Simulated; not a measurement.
# CH3ClSSn: the cost of one run

Method: RKS CAM-B3LYP-D4/def2-SVP; program: unnamed code.

1 further run of the same task is left out (set aside as unsound or not needed).

## (1) Where the work starts

7 atoms, charge 0, spin multiplicity 1.

Atoms are counted from 1 here; the program's logs count them from 0.

Bond lengths: C1–S2 1.832 Å, C1–H5 1.108 Å, C1–H6 1.107 Å, C1–H7 1.107 Å, S2–Sn3 2.468 Å, Sn3–Cl4 2.433 Å. Angles: S2–C1–H5 111.2°, S2–C1–H6 108.5°, S2–C1–H7 108.4°, H5–C1–H6 109.7°, H5–C1–H7 109.8°, H6–C1–H7 109.2°, C1–S2–Sn3 108.3°, S2–Sn3–Cl4 98.5°.

As a file:

```
C    -0.27994    0.67943   -0.64292
S    -0.87067    0.59952    1.08923
Sn    0.19660   -1.33870    2.18245
Cl    1.52363   -2.12795    0.30214
H     0.44436   -0.13200   -0.85639
H    -1.15378    0.58776   -1.31702
H     0.20100    1.66404   -0.80318
```

## (2) Relaxation

input.yaml reads:

```yaml
crystal:
  periodic: [false, false, false]
  atoms:
    - { symbol: C, position_ang: [-0.27994, 0.679428, -0.642918] }
    - { symbol: S, position_ang: [-0.870667, 0.599521, 1.089227] }
    - { symbol: Sn, position_ang: [0.196604, -1.338703, 2.182447] }
    - { symbol: Cl, position_ang: [1.523633, -2.127953, 0.302138] }
    - { symbol: H, position_ang: [0.444357, -0.131995, -0.856388] }
    - { symbol: H, position_ang: [-1.153782, 0.587765, -1.317023] }
    - { symbol: H, position_ang: [0.200997, 1.664037, -0.803183] }
basis:
  gaussian: { orbitals: def2-SVP }
hamiltonian:
  xc: { name: CAM-B3LYP }
  dispersion: d4
output:
  forces: true
relax:
  f_tol: 0.003
  max_steps: 120
```

Started as:

```sh
$ dft run input.yaml --threads 1 --pin off --max-ram 2560MiB --backend cpu --events-out ev --progress --plain --runs-dir out
```

What time and memory should one allow on 1 thread of Arm Neoverse V2, shared host?

About 37 s, with a peak of 0.24 GiB.
